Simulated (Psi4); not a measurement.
# KF (SMILES [F][K]) at MP3/def2-TZVPP

What is the energy change on altering one bond length of KF at MP3/def2-TZVPP? 

The calculation is run with Psi4 1.11.

1 further run of the same task is left out (set aside as unsound or not needed).

## (1) The system as given

KF has 2 atoms, charge 0, and is taken as a singlet. As SMILES, `[F][K]`. The shape is that of a PBE0-D4/def2-TZVP optimisation.

Bond lengths: F1–K2 2.188 Å.

## (2) The energy at MP3/def2-TZVPP

File run.py:

```python
import psi4

psi4.set_memory('1600 MB')
psi4.set_num_threads(1)
psi4.set_output_file('output.dat', False)

mol = psi4.geometry("""
F      1.78786989    -0.68483675     0.88892717
K     -1.73212297     0.57107523    -0.88117929
units bohr
symmetry c1
no_reorient
no_com
""")

options = {'basis': 'def2-TZVPP', 'reference': 'rhf', 'puream': True, 'e_convergence': 1e-09, 'd_convergence': 1e-08, 'scf_type': 'pk', 'num_frozen_docc': 6, 'mp_type': 'conv'}
psi4.set_options(options)

E = psi4.energy("mp3", molecule=mol)
print('E =', round(E, 9))
```

Run with:

```
$ python run.py
```

output.dat:

```text
[...]
  Running in c1 symmetry.
[...]
  Nuclear repulsion =   41.351007891155689
[...]
  Multiplicity = 1
[...]
  Nalpha       = 14
  Nbeta        = 14
[...]
    Number of basis functions: 64
[...]
   @RHF iter   1:  -698.56588968535357   -6.71540e-01   8.45412e-03 ADIIS/DIIS
[...]
   @RHF iter  10:  -698.67344269028024   -2.38742e-12   3.60426e-09 DIIS
[...]
    Orbital Energies [Eh]
    ---------------------
    Doubly Occupied:
       1A   -133.499859     2A    -26.044339     3A    -14.456370
       4A    -11.486241     5A    -11.486241     6A    -11.485826
       7A     -1.717653     8A     -1.311332     9A     -0.928336
      10A     -0.928336    11A     -0.917468    12A     -0.414857
      13A     -0.409481    14A     -0.409481
[...]
  @RHF Final Energy:  -698.67344269028024
   => Energetics <=
    Nuclear Repulsion Energy =             41.3510078911556889
    One-Electron Energy =               -1049.0572600739369591
    Two-Electron Energy =                 309.0328094925011442
    Total Energy =                       -698.6734426902801260
[...]
 Multipole Moments:
 ------------------------------------------------------------------------------------
     Multipole            Electronic (a.u.)      Nuclear  (a.u.)        Total (a.u.)
 ------------------------------------------------------------------------------------
 L = 1.  Multiply by 2.5417464519 to convert [e a0] to [Debye]
 Dipole X            :         13.8002778          -16.8195074           -3.0192296
 Dipole Y            :         -3.6096559            4.6868986            1.0772427
 Dipole Z            :          7.2237754           -8.7420620           -1.5182866
 Magnitude           :                                                    3.5470260
[...]
	SCS-MP2 Total Energy (a.u.)        :  -699.08917689917735
	SOS-MP2 Total Energy (a.u.)        :  -699.08156050196658
[...]
	SOS-PI-MP2 Total Energy (a.u.)     :  -699.11295417978852
[...]
	MP2 Total Energy (a.u.)            :  -699.10440969359900
[...]
	SCS-MP3 Total Energy (a.u.)        :  -699.09037340308168
[...]
	MP3 Total Energy (a.u.)            :  -699.10919570921612
[...]
```

On the terminal:

```text
E = -699.109195709
```

Wall time 6.3 s (1 thread of Intel Xeon Platinum 8259CL at 2.50GHz (Skylake/Cascade Lake), shared host); peak memory 0.31 GiB.

## (3) The distorted shape, same level

File job.inp:

```
memory 1.6 GB

molecule mol {
  0 1
  F
  K 1 r2

  r2 = 3.939
  symmetry c1
}

set basis def2-TZVPP
set puream true
set e_convergence 1e-09
set d_convergence 1e-08
set scf_type pk
set num_frozen_docc 6
set mp_type conv

result = energy('mp3')
```

Run with:

```
$ psi4 job.inp job.out -n 1
```

job.out:

```text
[...]
  Running in c1 symmetry.
[...]
  Nuclear repulsion =   22.972658802886517
[...]
  Multiplicity = 1
[...]
  Nalpha       = 14
  Nbeta        = 14
[...]
    Number of basis functions: 64
[...]
   @RHF iter   1:  -698.48299638947492   -6.73394e-01   8.44049e-03 ADIIS/DIIS
[...]
   @RHF iter  10:  -698.59105209833422   -4.20641e-12   5.02524e-09 DIIS
[...]
    Orbital Energies [Eh]
    ---------------------
    Doubly Occupied:
       1A   -133.611036     2A    -25.943364     3A    -14.567751
       4A    -11.597702     5A    -11.597702     6A    -11.597550
       7A     -1.824712     8A     -1.195169     9A     -1.032616
      10A     -1.032616    11A     -1.029244    12A     -0.305260
      13A     -0.305260    14A     -0.300348
[...]
  @RHF Final Energy:  -698.59105209833422
   => Energetics <=
    Nuclear Repulsion Energy =             22.9726588028865173
    One-Electron Energy =               -1011.2467639793917442
    Two-Electron Energy =                 289.6830530781709854
    Total Energy =                       -698.5910520983343304
[...]
 Multipole Moments:
 ------------------------------------------------------------------------------------
     Multipole            Electronic (a.u.)      Nuclear  (a.u.)        Total (a.u.)
 ------------------------------------------------------------------------------------
 L = 1.  Multiply by 2.5417464519 to convert [e a0] to [Debye]
 Dipole X            :         -0.0000000            0.0000000           -0.0000000
 Dipole Y            :         -0.0000000            0.0000000           -0.0000000
 Dipole Z            :          5.7588272            1.3222754            7.0811026
 Magnitude           :                                                    7.0811026
[...]
	SCS-MP2 Total Energy (a.u.)        :  -699.00523250171830
	SOS-MP2 Total Energy (a.u.)        :  -698.99807092393405
[...]
	SOS-PI-MP2 Total Energy (a.u.)     :  -699.02938006436489
[...]
	MP2 Total Energy (a.u.)            :  -699.01955565728701
[...]
	SCS-MP3 Total Energy (a.u.)        :  -699.00633742676700
[...]
	MP3 Total Energy (a.u.)            :  -699.02397535748173
[...]
```

It took 6 s on 1 thread of Intel Xeon Platinum 8259CL at 2.50GHz (Skylake/Cascade Lake), shared host; peak memory 0.31 GiB.

## (4) Results

Level: MP3/def2-TZVPP, 6 core orbitals frozen.

| quantity | value |
| --- | --- |
| first shape: total energy | -699.10920 Eh |
| first shape: HOMO energy (Hartree–Fock orbitals) | -11.14 eV |
| first shape: LUMO energy (Hartree–Fock orbitals) | 0.02 eV |
| first shape: HOMO–LUMO gap (Hartree–Fock orbitals) | 11.16 eV |
| first shape: correlation energy (6 core orbitals frozen) | -435.8 mEh |
| distorted shape: total energy | -699.02398 Eh |
| distorted shape: HOMO energy (Hartree–Fock orbitals) | -8.17 eV |
| distorted shape: LUMO energy (Hartree–Fock orbitals) | -0.95 eV |
| distorted shape: HOMO–LUMO gap (Hartree–Fock orbitals) | 7.22 eV |
| distorted shape: correlation energy (6 core orbitals frozen) | -432.9 mEh |
| energy change with the F1–K2 bond stretched from 2.188 to 3.939 Å | 2.319 eV |

With the F1–K2 bond stretched from 2.188 to 3.939 Å the energy rises by 2.32 eV (53 kcal/mol). The first shape isn't relaxed at this level, so the change isn't measured from a minimum.
